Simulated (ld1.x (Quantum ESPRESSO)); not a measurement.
# Pseudopotential generation for erbium: PAW, PBE

Do these settings give a usable potential? It is generated, then checked for transferability, scattering, ghosts and hardness.

Method: ld1.x (Quantum ESPRESSO) 7.5, PBE, scalar-relativistic.

### Step 1. The atom and the settings

Typed settings, in words:

```
element                 : erbium (Er, Z = 68)
type                    : PAW
frozen core             : [Kr] 4d10 4f11
valence charge          : 11
reference configuration : 5s2 5p6 5d1 6s1.75 6p0.25
partial waves           : 5s (bound): rcut 2.00, rcutus 2.45 bohr; 6s (bound): rcut 2.00, rcutus 2.45 bohr; 5p (bound): rcut 1.90, rcutus 2.20 bohr; 6p (bound): rcut 1.90, rcutus 2.20 bohr; 5d (bound): rcut 1.85, rcutus 2.40 bohr; 5d channel at 0.2 Ry: rcut 1.85, rcutus 2.40 bohr
local potential         : all-electron potential smoothed inside 1.65 bohr (lloc = -1)
core correction         : Bessel-smoothed model core inside 2.15 bohr
augmentation charge     : PSQ, inside the norm-conserving radii
```

An earlier all-electron run gives the scale for the radii.

All-electron outer shells of the reference configuration (PBE, scalar-relativistic, ld1.x):

```
shell  level (eV)  outermost node (bohr)  outermost maximum (bohr)
   4d     -172.98                   0.25                      0.51
   5s      -56.38                   0.60                      1.10
   5p      -30.12                   0.65                      1.26
   4f       -9.84                      –                      0.51
   6s       -4.63                   1.49                      3.18
   5d       -2.36                   0.73                      1.88
   6p       -1.50                   1.81                      4.40
```

### Step 2. Generation

Er.in reads:

```
 &input
   title='Er', zed=68., rel=1, dft='PBE', iswitch=3,
   config='[Xe] 4f11 5d1 6s1.75 6p0.25',
   nld=3, rlderiv=2.65, eminld=-6.0, emaxld=5.0, deld=0.02
 /
 &inputp
   pseudotype=3, lpaw=.true., tm=.true., lloc=-1, rcloc=1.65,
   nlcc=.true., new_core_ps=.true., rcore=2.15,
   which_augfun='PSQ', rmatch_augfun_nc=.true.,
   file_pseudopw='Er.UPF', file_wfcaegen='ae.wfc', file_wfcncgen='nc.wfc', file_beta='beta', file_chi='chi', file_wfcusgen='us.wfc'
 /
6
5S  1  0   2.00   0.00  2.00  2.45  0.0
6S  2  0   1.75   0.00  2.00  2.45  0.0
5P  2  1   6.00   0.00  1.90  2.20  0.0
6P  3  1   0.25   0.00  1.90  2.20  0.0
5D  3  2   1.00   0.00  1.85  2.40  0.0
5D  3  2   0.00   0.20  1.85  2.40  0.0
 &test
   configts(1)='5s2 5p6 5d1 6s1.75 6p0.25'
 /
```

Launch:

```bash
$ ld1.x < Er.in > Er.out
```

What the program wrote to Er.out (without the banner and most projector matrices):

```text
     Program LD1 v.7.5
     --------------------------- All-electron run ----------------------------

     Er
     scalar relativistic calculation

     atomic number is 68.00
     dft =PBE   lsd =0 sic =0 latt =0  beta=0.20 tr2=1.0E-14
     Exchange-correlation= PBE
                           (   1   4   3   4   0   0   0)
     mesh =1267 r(mesh) = 100.03222 a.u. xmin = -7.00 dx = 0.01250
     1 Ry =  13.60569312 eV, c = 137.03599908

     n l     nl                  e(Ry)          e(Ha)          e(eV)
     1 0     1S 1( 2.00)     -4217.6577     -2108.8288    -57384.1563
     2 0     2S 1( 2.00)      -709.0093      -354.5046     -9646.5629
     2 1     2P 1( 6.00)      -627.0904      -313.5452     -8531.9990
     3 0     3S 1( 2.00)      -159.3453       -79.6726     -2168.0028
     3 1     3P 1( 6.00)      -134.4315       -67.2158     -1829.0339
     4 0     4S 1( 2.00)       -31.8982       -15.9491      -433.9970
     4 1     4P 1( 6.00)       -23.6968       -11.8484      -322.4114
     3 2     3D 1(10.00)      -103.2667       -51.6334     -1405.0155
     5 0     5S 1( 2.00)        -4.1439        -2.0719       -56.3805
     5 1     5P 1( 6.00)        -2.2136        -1.1068       -30.1180
     4 2     4D 1(10.00)       -12.7141        -6.3571      -172.9848
     4 3     4F 1(11.00)        -0.7233        -0.3616        -9.8408
     5 2     5D 1( 1.00)        -0.1738        -0.0869        -2.3649
     6 0     6S 1( 1.75)        -0.3401        -0.1700        -4.6268
     6 1     6P 1( 0.25)        -0.1104        -0.0552        -1.5016

     final scf error:  9.8E-15 reached in  28 iterations

     Etot =  -26172.336820 Ry,  -13086.168410 Ha, -356092.783091 eV

     Ekin =   28379.492146 Ry,   14189.746073 Ha,  386122.661125 eV
     Encl =  -64203.012983 Ry,  -32101.506492 Ha, -873526.492222 eV
     Eh   =   10205.648730 Ry,    5102.824365 Ha,  138854.924735 eV
     Exc  =    -554.464713 Ry,    -277.232356 Ha,   -7543.876729 eV

     normalization and overlap integrals

     s(1S/1S) =  1.000000  <r> =   0.0204  <r2> =    0.0006  r(max) =   0.0128
     s(2S/2S) =  1.000000  <r> =   0.0865  <r2> =    0.0088  r(max) =   0.0728
     s(2P/2P) =  1.000000  <r> =   0.0767  <r2> =    0.0072  r(max) =   0.0596
     s(3S/3S) =  1.000000  <r> =   0.2253  <r2> =    0.0580  r(max) =   0.2081
     s(3P/3P) =  1.000000  <r> =   0.2245  <r2> =    0.0584  r(max) =   0.2030
     s(4S/4S) =  1.000000  <r> =   0.5076  <r2> =    0.2909  r(max) =   0.4750
     s(4P/4P) =  1.000000  <r> =   0.5383  <r2> =    0.3297  r(max) =   0.4931
     s(3D/3D) =  1.000000  <r> =   0.2038  <r2> =    0.0487  r(max) =   0.1662
     s(5S/5S) =  1.000000  <r> =   1.2355  <r2> =    1.7186  r(max) =   1.0975
     s(5P/5P) =  1.000000  <r> =   1.4599  <r2> =    2.4268  r(max) =   1.2592
     s(4D/4D) =  1.000000  <r> =   0.5819  <r2> =    0.3930  r(max) =   0.5120
     s(4F/4F) =  1.000000  <r> =   0.7763  <r2> =    0.7992  r(max) =   0.5056
     s(5D/5D) =  1.000000  <r> =   2.8276  <r2> =   10.0846  r(max) =   1.8785
     s(6S/6S) =  1.000000  <r> =   3.7662  <r2> =   16.1610  r(max) =   3.1756
     s(6P/6P) =  1.000000  <r> =   5.4454  <r2> =   34.4248  r(max) =   4.3951

     ------------------------ End of All-electron run ------------------------

     --------------------- Generating PAW atomic setup --------------------

      Generating local potential from pseudized AE potential:
      Matching radius rcloc =   1.6500

      Local pseudo, rcloc= 1.658 Estimated cut-off energy=     9.10 Ry

      Computing core charge for nlcc:

       r > 2.16 : true rho core
      Core charge pseudized with two Bessel functions
      Integrated core pseudo-charge :   2.20
      Wfc-us  5S rcutus= 2.473  Estimated cut-off energy=     9.51 Ry
      Wfc-us  6S rcutus= 2.473  Estimated cut-off energy=    19.37 Ry
      Wfc-us  5P rcutus= 2.183  Estimated cut-off energy=    17.73 Ry
      Wfc-us  6P rcutus= 2.183  Estimated cut-off energy=    32.14 Ry
      Wfc-us  5D rcutus= 2.412  Estimated cut-off energy=    19.43 Ry
      Wfc-us  5D rcutus= 2.412  Estimated cut-off energy=    20.62 Ry

     Required augmentation: PSQ   radius:    2.450000

     Q pseudized with Bessel functions
     Expected ecutrho=     132.7435 due to l1=  2   l2=  2

     Estimated PAW energy = -618.192022 Ryd

     The PAW screened D coefficients
     2.44028     5.01311     0.00000     0.00000     0.00000     0.00000
     5.01311     4.69259     0.00000     0.00000     0.00000     0.00000
     0.00000     0.00000     1.19908     0.78749     0.00000     0.00000
     0.00000     0.00000     0.78749     0.28558     0.00000     0.00000
     0.00000     0.00000     0.00000     0.00000     0.12534     0.10451
     0.00000     0.00000     0.00000     0.00000     0.10451     0.08858

     The PAW descreened D coefficients (US)
     4.15663     0.69332     0.00000     0.00000     0.00000     0.00000
     0.69332    -1.41646     0.00000     0.00000     0.00000     0.00000
     0.00000     0.00000     1.89800    -0.00364     0.00000     0.00000
     0.00000     0.00000    -0.00364    -0.37551     0.00000     0.00000
     0.00000     0.00000     0.00000     0.00000     2.83297     0.00151
     0.00000     0.00000     0.00000     0.00000     0.00151     0.17642

     ------------------- End of pseudopotential generation -------------------

     [... the all-electron block is printed once more ...]


     Computing logarithmic derivative in   2.64921
     Computing logarithmic derivative in   2.64921
     Computing the partial wave expansion
     R is outside the sphere for l=    0 j= 0.00
     R is outside the sphere for l=    0 j= 0.00
     R is outside the sphere for l=    1 j= 0.00
     R is outside the sphere for l=    1 j= 0.00
     R is outside the sphere for l=    2 j= 0.00
     R is outside the sphere for l=    2 j= 0.00

     ---------------------- Testing the pseudopotential ----------------------

     Er
     scalar relativistic calculation

     atomic number is 68.00   valence charge is 11.00
     dft = SLA  PW   PBX  PBC   lsd =0 sic =0 latt =0  beta=0.20 tr2=1.0E-14
     mesh =1267 r(mesh) = 100.03222 xmin = -7.00 dx = 0.01250

     n l     nl             e AE (Ry)        e PS (Ry)    De AE-PS (Ry)
     1 0     5S   1( 2.00)       -4.14389       -4.14386       -0.00003
     2 1     5P   1( 6.00)       -2.21364       -2.21361       -0.00003
     3 2     5D   1( 1.00)       -0.17382       -0.17381       -0.00001
     2 0     6S   1( 1.75)       -0.34006       -0.34006       -0.00000
     3 1     6P   1( 0.25)       -0.11036       -0.11036       -0.00000

     eps = 8.5E-16  iter =  7

     Etot =  -26172.336820 Ry,  -13086.168410 Ha, -356092.783091 eV
     Etotps =  -618.192022 Ry,    -309.096011 Ha,   -8410.930936 eV

     Ekin =     161.585820 Ry,      80.792910 Ha,    2198.487085 eV
     Encl =    -284.715322 Ry,    -142.357661 Ha,   -3873.749298 eV
     Ehrt =      59.402288 Ry,      29.701144 Ha,     808.209299 eV
     Ecxc =    -554.464808 Ry,    -277.232404 Ha,   -7543.878022 eV
     (Ecc =      -1.652530 Ry,      -0.826265 Ha,     -22.483811 eV)

     ---------------------- End of pseudopotential test ----------------------
```

It took 3.3 s on 1 thread, shared host. (Generation and the later configuration tests together.)

All-electron and pseudo partial waves u(r) = r·R(r), from the program's wave files:

| r (bohr) | 5s AE | 5s PS | 6p AE | 6p PS |
| --- | --- | --- | --- | --- |
| 0.123 | 0.2217 | 0.1641 | -0.0516 | -0.0135 |
| 0.245 | 0.0606 | 0.3205 | -0.0124 | -0.0512 |
| 0.368 | -0.5343 | 0.4657 | 0.0975 | -0.1070 |
| 0.490 | -0.4252 | 0.5921 | 0.0921 | -0.1708 |
| 0.613 | 0.0502 | 0.6974 | 0.0153 | -0.2327 |
| 0.735 | 0.5191 | 0.7768 | -0.0710 | -0.2820 |
| 0.858 | 0.8469 | 0.8300 | -0.1381 | -0.3120 |
| 0.980 | 1.0169 | 0.8558 | -0.1770 | -0.3188 |
| 1.103 | 1.0652 | 0.8557 | -0.1896 | -0.3024 |
| 1.225 | 1.0314 | 0.8322 | -0.1810 | -0.2666 |
| 1.348 | 0.9489 | 0.7883 | -0.1566 | -0.2165 |
| 1.470 | 0.8438 | 0.7289 | -0.1217 | -0.1594 |
| 1.593 | 0.7310 | 0.6578 | -0.0798 | -0.1001 |
| 1.715 | 0.6223 | 0.5809 | -0.0347 | -0.0434 |
| 1.838 | 0.5216 | 0.5016 | 0.0121 | 0.0095 |
| 1.960 | 0.4330 | 0.4251 | 0.0582 | 0.0578 |
| 2.083 | 0.3557 | 0.3536 | 0.1032 | 0.1032 |
| 2.205 | 0.2907 | 0.2905 | 0.1458 | 0.1458 |
| 2.328 | 0.2358 | 0.2359 | 0.1861 | 0.1861 |
| 2.450 | 0.1908 | 0.1908 | 0.2234 | 0.2234 |
| 2.573 | 0.1534 | 0.1534 | 0.2580 | 0.2580 |
| 2.695 | 0.1232 | 0.1232 | 0.2894 | 0.2894 |
| 2.818 | 0.0986 | 0.0986 | 0.3181 | 0.3181 |
| 2.940 | 0.0788 | 0.0788 | 0.3439 | 0.3439 |
| 3.063 | 0.0628 | 0.0628 | 0.3671 | 0.3671 |
| 3.185 | 0.0500 | 0.0500 | 0.3874 | 0.3874 |

### Step 3. Configuration tests

Er.test.in reads:

```
 &input
   title='Er', zed=68., rel=1, dft='PBE', iswitch=2,
   config='[Xe] 4f11 5d1 6s1.75 6p0.25'
 /
 &test
   file_pseudo='Er.UPF', nconf=8,
   configts(1)='5s2 5p6 5d1 6s1.75 6p0.25',
   configts(2)='5s2 5p6 5d1 6s2 6p0',
   configts(3)='5s2 5p6 5d1 6s1 6p0',
   configts(4)='5s2 5p6 5d1 6s0 6p0',
   configts(5)='5s2 5p6 5d2 6s1 6p0',
   configts(6)='5s2 5p6 5d1 6s1 6p1',
   configts(7)='5s2 5p6 5d1 6s0 6p2',
   configts(8)='5s2 5p6 5d2 6s0 6p0'
 /
```

Launch:

```bash
$ ld1.x < Er.test.in > Er.test.out
```

Er.test.out, the pseudopotential blocks:

```text
     ---------------------- Testing the pseudopotential ----------------------

     Er
     scalar relativistic calculation

     atomic number is 68.00   valence charge is 11.00
     dft =SLA  PW   PBX  PBC   lsd =0 sic =0 latt =0  beta=0.20 tr2=1.0E-14
     mesh =1267 r(mesh) = 100.03222 xmin = -7.00 dx = 0.01250

     n l     nl             e AE (Ry)        e PS (Ry)    De AE-PS (Ry)
     1 0     5S   1( 2.00)       -4.14389       -4.14386       -0.00003
     2 1     5P   1( 6.00)       -2.21364       -2.21361       -0.00003
     3 2     5D   1( 1.00)       -0.17382       -0.17381       -0.00001
     2 0     6S   1( 1.75)       -0.34006       -0.34006       -0.00000
     3 1     6P   1( 0.25)       -0.11036       -0.11036       -0.00000

     eps = 8.4E-16  iter =  7

     Etot =  -26172.336820 Ry,  -13086.168410 Ha, -356092.783091 eV
     Etotps =  -618.192022 Ry,    -309.096011 Ha,   -8410.930936 eV

     Ekin =     161.585820 Ry,      80.792910 Ha,    2198.487085 eV
     Encl =    -284.715322 Ry,    -142.357661 Ha,   -3873.749298 eV
     Ehrt =      59.402288 Ry,      29.701144 Ha,     808.209299 eV
     Ecxc =    -554.464808 Ry,    -277.232404 Ha,   -7543.878022 eV
     (Ecc =      -1.652530 Ry,      -0.826265 Ha,     -22.483811 eV)

     ---------------------- End of pseudopotential test ----------------------

     ---------------------- Testing the pseudopotential ----------------------

     Er
     [...]
     n l     nl             e AE (Ry)        e PS (Ry)    De AE-PS (Ry)
     1 0     5S   1( 2.00)       -4.11729       -4.11681       -0.00048
     2 1     5P   1( 6.00)       -2.18720       -2.18681       -0.00039
     3 2     5D   1( 1.00)       -0.15329       -0.15320       -0.00009
     2 0     6S   1( 2.00)       -0.32436       -0.32433       -0.00003
     3 1     6P   1( 0.00)       -0.09803       -0.09803       -0.00000

     eps = 8.3E-15  iter = 11

     Etot =  -26172.393787 Ry,  -13086.196893 Ha, -356093.558156 eV
     Etotps =  -618.249006 Ry,    -309.124503 Ha,   -8411.706246 eV
     dEtot_ae =      -0.056966 Ry
     dEtot_ps =      -0.056984 Ry,   Delta E=       0.000018 Ry

     [...]
     ---------------------- End of pseudopotential test ----------------------

     ---------------------- Testing the pseudopotential ----------------------

     Er
     [...]
     n l     nl             e AE (Ry)        e PS (Ry)    De AE-PS (Ry)
     1 0     5S   1( 2.00)       -4.60012       -4.60245        0.00233
     2 1     5P   1( 6.00)       -2.66980       -2.67163        0.00183
     3 2     5D   1( 1.00)       -0.59672       -0.59756        0.00084
     2 0     6S   1( 1.00)       -0.72023       -0.72064        0.00041
     3 1     6P   1( 0.00)       -0.43334       -0.43355        0.00021

     eps = 5.9E-15  iter = 15

     Etot =  -26171.876096 Ry,  -13085.938048 Ha, -356086.514613 eV
     Etotps =  -617.731018 Ry,    -308.865509 Ha,   -8404.658667 eV
     dEtot_ae =       0.460725 Ry
     dEtot_ps =       0.461003 Ry,   Delta E=      -0.000279 Ry

     [...]
     ---------------------- End of pseudopotential test ----------------------

     ---------------------- Testing the pseudopotential ----------------------

     Er
     [...]
     n l     nl             e AE (Ry)        e PS (Ry)    De AE-PS (Ry)
     1 0     5S   1( 2.00)       -5.17102       -5.18010        0.00908  !
     2 1     5P   1( 6.00)       -3.23726       -3.24453        0.00727  !
     3 2     5D   1( 1.00)       -1.11323       -1.11680        0.00358
     2 0     6S   1( 0.00)       -1.16497       -1.16675        0.00178
     3 1     6P   1( 0.00)       -0.81709       -0.81840        0.00130

     eps = 7.3E-16  iter = 10

     Etot =  -26170.937913 Ry,  -13085.468957 Ha, -356073.749988 eV
     Etotps =  -616.791537 Ry,    -308.395769 Ha,   -8391.876380 eV
     dEtot_ae =       1.398907 Ry
     dEtot_ps =       1.400484 Ry,   Delta E=      -0.001577 Ry

     [...]
     ---------------------- End of pseudopotential test ----------------------

     ---------------------- Testing the pseudopotential ----------------------

     Er
     [...]
     n l     nl             e AE (Ry)        e PS (Ry)    De AE-PS (Ry)
     1 0     5S   1( 2.00)       -4.02830       -4.02295       -0.00535  !
     2 1     5P   1( 6.00)       -2.10531       -2.10126       -0.00405
     3 2     5D   1( 2.00)       -0.11057       -0.11065        0.00007
     2 0     6S   1( 1.00)       -0.29987       -0.30002        0.00015
     3 1     6P   1( 0.00)       -0.09004       -0.09003       -0.00001

     eps = 4.7E-15  iter = 24

     Etot =  -26172.212936 Ry,  -13086.106468 Ha, -356091.097552 eV
     Etotps =  -618.067853 Ry,    -309.033927 Ha,   -8409.241538 eV
     dEtot_ae =       0.123885 Ry
     dEtot_ps =       0.124168 Ry,   Delta E=      -0.000284 Ry

     [...]
     ---------------------- End of pseudopotential test ----------------------

     ---------------------- Testing the pseudopotential ----------------------

     Er
     [...]
     n l     nl             e AE (Ry)        e PS (Ry)    De AE-PS (Ry)
     1 0     5S   1( 2.00)       -4.22049       -4.22196        0.00147
     2 1     5P   1( 6.00)       -2.28954       -2.29071        0.00117
     3 2     5D   1( 1.00)       -0.23199       -0.23234        0.00034
     2 0     6S   1( 1.00)       -0.38309       -0.38321        0.00012
     3 1     6P   1( 1.00)       -0.14335       -0.14335        0.00000

     eps = 7.6E-15  iter = 11

     Etot =  -26172.160713 Ry,  -13086.080356 Ha, -356090.387021 eV
     Etotps =  -618.015827 Ry,    -309.007914 Ha,   -8408.533693 eV
     dEtot_ae =       0.176108 Ry
     dEtot_ps =       0.176194 Ry,   Delta E=      -0.000086 Ry

     [...]
     ---------------------- End of pseudopotential test ----------------------

     ---------------------- Testing the pseudopotential ----------------------

     Er
     [...]
     n l     nl             e AE (Ry)        e PS (Ry)    De AE-PS (Ry)
     1 0     5S   1( 2.00)       -4.31696       -4.32079        0.00383
     2 1     5P   1( 6.00)       -2.38465       -2.38763        0.00297
     3 2     5D   1( 1.00)       -0.30359       -0.30464        0.00105
     2 0     6S   1( 0.00)       -0.43303       -0.43339        0.00036
     3 1     6P   1( 2.00)       -0.18175       -0.18179        0.00004

     eps = 4.7E-15  iter = 13

     Etot =  -26171.915200 Ry,  -13085.957600 Ha, -356087.046648 eV
     Etotps =  -617.770029 Ry,    -308.885015 Ha,   -8405.189441 eV
     dEtot_ae =       0.421621 Ry
     dEtot_ps =       0.421992 Ry,   Delta E=      -0.000371 Ry

     [...]
     ---------------------- End of pseudopotential test ----------------------

     ---------------------- Testing the pseudopotential ----------------------

     Er
     [...]
     n l     nl             e AE (Ry)        e PS (Ry)    De AE-PS (Ry)
     1 0     5S   1( 2.00)       -4.45746       -4.45197       -0.00548  !
     2 1     5P   1( 6.00)       -2.53668       -2.53283       -0.00386
     3 2     5D   1( 2.00)       -0.50955       -0.50902       -0.00052
     2 0     6S   1( 0.00)       -0.66358       -0.66374        0.00016
     3 1     6P   1( 0.00)       -0.39576       -0.39583        0.00007

     eps = 1.1E-15  iter = 16

     Etot =  -26171.736930 Ry,  -13085.868465 Ha, -356084.621170 eV
     Etotps =  -617.591467 Ry,    -308.795734 Ha,   -8402.759982 eV
     dEtot_ae =       0.599890 Ry
     dEtot_ps =       0.600554 Ry,   Delta E=      -0.000664 Ry

     [...]
     ---------------------- End of pseudopotential test ----------------------
```

The tests as a table, with energies relative to 5s2 5p6 5d1 6s1.75 6p0.25.

```tsv
valence configuration	charge	ΔE all-electron (eV)	error AE − PS (meV)
5s2 5p6 5d1 6s2 6p0	0	-0.775	+0.2
5s2 5p6 5d1 6s1 6p0	+1	6.268	-3.8
5s2 5p6 5d1 6s0 6p0	+2	19.033	-21
5s2 5p6 5d2 6s1 6p0	0	1.686	-3.9
5s2 5p6 5d1 6s1 6p1	0	2.396	-1.2
5s2 5p6 5d1 6s0 6p2	0	5.736	-5.0
5s2 5p6 5d2 6s0 6p0	+1	8.162	-9.0
```

### Step 4. Does it scatter like the atom?

Taken from the files of the generation run. The phase is arctan(r·u′/u) with u = r·R, unwrapped, with energies in Ry. A pole is an energy at which the radial function vanishes at the test radius. The pseudo phase is shifted by a multiple of π to meet the all-electron one at the reference energy. Levels narrower than the energy grid can be missing from the poles. Left out: s, p, where the overlap operator is not positive , so their phases aren't trusted. The last column is the largest difference on the grid between −1 and +1 Ry.

```tsv
channel	radius (bohr)	reference (Ry)	poles AE	poles PS	window around the reference with phases within 0.05 rad (Ry)	largest difference near zero (rad)
d	2.65	-0.17	0.83	0.83	below 2.9	0.000
```

Phases (rad) along the scan:

| E (Ry) | d AE | d PS |
| --- | --- | --- |
| -6.00 | 1.413 | 1.413 |
| -5.48 | 1.405 | 1.405 |
| -4.96 | 1.396 | 1.396 |
| -4.44 | 1.385 | 1.385 |
| -3.92 | 1.372 | 1.372 |
| -3.40 | 1.355 | 1.355 |
| -2.88 | 1.333 | 1.333 |
| -2.36 | 1.302 | 1.302 |
| -1.84 | 1.254 | 1.254 |
| -1.32 | 1.167 | 1.167 |
| -0.80 | 0.941 | 0.941 |
| -0.28 | -0.175 | -0.175 |
| 0.24 | -1.312 | -1.312 |
| 0.76 | -1.553 | -1.553 |
| 1.28 | -1.663 | -1.664 |
| 1.80 | -1.750 | -1.752 |
| 2.32 | -1.850 | -1.859 |
| 2.84 | -2.018 | -2.055 |
| 3.36 | -2.431 | -2.654 |
| 3.88 | -3.509 | -3.929 |
| 4.40 | -4.201 | -4.393 |
| 4.92 | -4.433 | -4.556 |

### Step 5. Cutoff and ghost test in a Bessel basis

This step uses the generator's waves and projectors in a separate script. Basis: spherical Bessel functions vanishing at 20 bohr, q² up to the cutoff; potential fixed at the reference.

No cutoffs are read. The overlap operator is not positive in s, p (lowest eigenvalue -0.040), so the test is not defined there. The ghost test is not conclusive.

### Step 6. What came out

```
                                                quantity                             value
                                                 cutoffs                    not determined
                                            bound ghosts                    not determined
                            largest test error (AE − PS)  -21 meV, for 5s2 5p6 5d1 6s0 6p0
largest phase difference near zero energy, channels read                         0.000 rad
         lowest eigenvalue of the overlap (Bessel basis)                        -0.040 (p)
               density cutoff estimated by the generator                            133 Ry
```

The overlap operator is not positive definite in s, p, so a plane-wave run would break down once the basis is large enough. The worst unpolarised test, 5s2 5p6 5d1 6s0 6p0, is off by 21 meV on 19.0 eV; by total energies transferability rates as good. No cutoffs are read. Ghosts could not be judged. Near zero energy the phases of the channels with partial waves that could be evaluated agree within 0.001 rad. These are tests on the free atom; a crystal test is still owed.
